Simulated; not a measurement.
# C2H5GeN: ladder of methods at one geometry, by script

How do the methods compare on C2H5GeN, in result and in cost? A script is to give a ladder of methods at one geometry; the system is C2H5GeN. SMILES: [GeH3][C]1=NC1.

All numbers are computed with an electronic-structure code, driven from Python. The levels of theory stand in the script.

### Step 1. The structure

Bond lengths: Ge1–C2 1.860 Å, C2–N3 1.371 Å, C2–C4 1.339 Å, N3–C4 1.256 Å, Ge1–H5 1.577 Å, Ge1–H6 1.608 Å, Ge1–H7 1.567 Å, C4–H8 1.112 Å, C4–H9 1.174 Å. Angles (14 of 16 angles, heavy atoms first): Ge1–C2–N3 149.9°, Ge1–C2–C4 154.9°, N3–C2–C4 55.2°, C2–N3–C4 61.1°, C2–C4–N3 63.7°, C2–Ge1–H5 111.6°, C2–Ge1–H6 110.4°, C2–Ge1–H7 111.8°, C2–C4–H8 112.4°, C2–C4–H9 113.1°, N3–C4–H8 114.6°, N3–C4–H9 116.4°, H5–Ge1–H6 106.9°, H5–Ge1–H7 109.0°.

The script holds or builds the structure itself.

### Step 2. The code

methods.py reads:

```python
'''One geometry of C2H5GeN, method by method.'''

import dft as az
from ase import Atoms

atoms = Atoms(['Ge', 'C', 'N', 'C', 'H', 'H', 'H', 'H', 'H'], positions=[
    (-0.4432, 1.0046, -0.9449),
    (0.4065, -0.2018, 0.1875),
    (1.5594, -0.7306, 0.7069),
    (0.4555, -1.2036, 1.0749),
    (-1.3248, 0.2662, -2.0244),
    (-1.43, 1.9586, -0.107),
    (0.5821, 1.938, -1.6744),
    (0.1988, -2.1861, 0.6206),
    (0.0843, -0.8916, 2.1437),
])
molecule = az.Crystal.molecule_from_ase(atoms)

calculation = molecule.calculation().basis(gaussian='def2-SVP')

methods = ['mp2', 'ccsd', 'ccsd_t']
reports = [calculation.correlation(m).run(threads=1).report for m in methods]
print(f'Hartree-Fock reference {reports[0]["reference_energy_ev"] / 27.211386246:.6f} Ha')
best = reports[-1]['free_energy_ev'] - reports[-1]['reference_energy_ev']
for method, each in zip(methods, reports):
    gained = each['free_energy_ev'] - each['reference_energy_ev']
    print(f'{method:8s} total {each["free_energy_ev"] / 27.211386246:.6f} Ha  correlation {gained:9.4f} eV  ({100 * gained / best:.1f} % of the last)')
```

### Step 3. Running it

The run is started by

```sh
$ python methods.py
```

Standard output:

```text
Hartree-Fock reference -2207.915867 Ha
mp2      total -2208.584334 Ha  correlation  -18.1899 eV  (92.9 % of the last)
ccsd     total -2208.609161 Ha  correlation  -18.8655 eV  (96.3 % of the last)
ccsd_t   total -2208.635668 Ha  correlation  -19.5868 eV  (100.0 % of the last)
```

Run time: 26 s. Hardware: 1 thread of Arm Neoverse V2, shared host; peak memory 0.49 GiB.

### Step 4. Run by run

One row for each of the 3 runs:

| run | method | energy (eV) | iterations in all | CPU time (s) |
| --- | --- | --- | --- | --- |
| 1 | mp2 | -60098.6414 | 18 | 2.2 |
| 2 | ccsd | -60099.3169 | 26 | 8.9 |
| 3 | ccsd_t | -60100.0382 | 26 | 15 |

Correlation energies (total less mean field):

| method | correlation (eV) | share of the last | miss against the last (eV) | CPU time (s) |
| --- | --- | --- | --- | --- |
| mp2 | -18.190 | 92.9 % | +1.397 | 2.2 |
| ccsd | -18.865 | 96.3 % | +0.721 | 8.9 |
| ccsd_t | -19.587 | 100.0 % | +0.000 | 15 |

### Step 5. Summary of results

| quantity | value |
| --- | --- |
| runs compared | 3 |
| correlation energy, last run | -19.587 eV |

What this shows: mp2 catches 93 % of the correlation energy of ccsd_t. The dearest, run 3 (ccsd_t), took some 6.6 times as long as run 1 (mp2). Reading the output:
- The geometry is a force-field or estimated start, not a minimum of this method, and the basis set is short of its limit. A lower total doesn't mark the better method: functionals have no common bound, and MP2 and coupled cluster aren't variational.
- Inner cores stay frozen; a filled d shell under the valence of the heavier atoms is correlated with it.
